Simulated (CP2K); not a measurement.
Input of a CP2K 2026.2 run:

The input mose_charges.inp:

```
&GLOBAL
  PROJECT mose_charges
  RUN_TYPE ENERGY_FORCE
  PRINT_LEVEL LOW
&END GLOBAL
&FORCE_EVAL
  METHOD QS
  STRESS_TENSOR ANALYTICAL
  &DFT
    BASIS_SET_FILE_NAME BASIS_MOLOPT
    POTENTIAL_FILE_NAME GTH_POTENTIALS
    &MGRID
      CUTOFF 450
      REL_CUTOFF 60
      NGRIDS 5
    &END MGRID
    &QS
      METHOD GPW
      EPS_DEFAULT 1.0E-10
    &END QS
    &KPOINTS
      SCHEME MONKHORST-PACK 9 9 6
      GAMMA_CENTERED T
      SYMMETRY T
      SYMMETRY_BACKEND SPGLIB
    &END KPOINTS
    &SCF
      SCF_GUESS ATOMIC
      EPS_SCF 1.0E-6
      MAX_SCF 100
      ADDED_MOS 4
      CHOLESKY OFF
      EPS_EIGVAL 1.0E-7
      &DIAGONALIZATION ON
        ALGORITHM STANDARD
      &END DIAGONALIZATION
      &MIXING ON
        METHOD BROYDEN_MIXING
        ALPHA 0.4
        BETA 1.5
        NBUFFER 8
      &END MIXING
      &SMEAR ON
        METHOD FERMI_DIRAC
        ELECTRONIC_TEMPERATURE [K] 580.226
      &END SMEAR
    &END SCF
    &XC
      &XC_FUNCTIONAL PBE
      &END XC_FUNCTIONAL
    &END XC
    &PRINT
      &KPOINTS ON
      &END KPOINTS
      &MULLIKEN ON
      &END MULLIKEN
      &MO ON
        ENERGIES T
        OCCUPATION_NUMBERS T
        &EACH
          QS_SCF 0
        &END EACH
        ADD_LAST NUMERIC
      &END MO
      &LOWDIN ON
      &END LOWDIN
      &HIRSHFELD ON
        SHAPE_FUNCTION DENSITY
      &END HIRSHFELD
      &VORONOI ON
        VORONOI_RADII UNITY
      &END VORONOI
    &END PRINT
  &END DFT
  &SUBSYS
    &CELL
      A 3.4706685900 0.0000000000 0.0000000000
      B -1.7353343000 3.0056871700 0.0000000000
      C 0.0000000000 0.0000000000 4.3727953400
      PERIODIC XYZ
    &END CELL
    &COORD
      SCALED
      Mo  0.6666666700 0.3333333300 0.0254445500
      Se  0.3333333300 0.6666666700 0.1184304700
    &END COORD
    &KIND Mo
      BASIS_SET SZV-MOLOPT-SR-GTH-q14
      POTENTIAL GTH-PBE-q14
    &END KIND
    &KIND Se
      BASIS_SET SZV-MOLOPT-SR-GTH-q6
      POTENTIAL GTH-PBE-q6
    &END KIND
    &PRINT
      &ATOMIC_COORDINATES ON
      &END ATOMIC_COORDINATES
      &CELL ON
      &END CELL
      &SYMMETRY ON
      &END SYMMETRY
    &END PRINT
  &END SUBSYS
  &PRINT
    &FORCES ON
    &END FORCES
    &STRESS_TENSOR ON
    &END STRESS_TENSOR
  &END PRINT
&END FORCE_EVAL
```

Potentials or basis: GTH_POTENTIALS Mo GTH-PBE-q14, Se GTH-PBE-q6; SZV-MOLOPT-SR-GTH basis.

Command:

```console
$ OMP_NUM_THREADS=1 cp2k.psmp -i mose_charges.inp -o mose_charges.out
```

Q: Estimate the Mulliken charges.

A: Mo +0.10; Se -0.10 e.

Q: Predict the Hirshfeld charges.

A: Mo -0.01; Se +0.01 e.

Q: Estimate the pressure.

A: 92.4 GPa.

Stress tensor (GPa, compression positive):
```
136.04   0.00   0.00
  0.00 136.04   0.00
  0.00   0.00   5.14
```

Caveat: a minimal basis gives rough bond lengths, pressures and levels; the pressure on the cell as given is tens of GPa; this functional lacks dispersion, which binds the layers, so the pressure and a relaxed spacing across them are unreliable; the basis of atomic orbitals isn't converged, which shifts pressures, moduli and gaps.

Timing: the CP2K run behind this (2 atoms in its input) took 14 s on one thread of Arm Neoverse V2. The host was shared with other jobs.
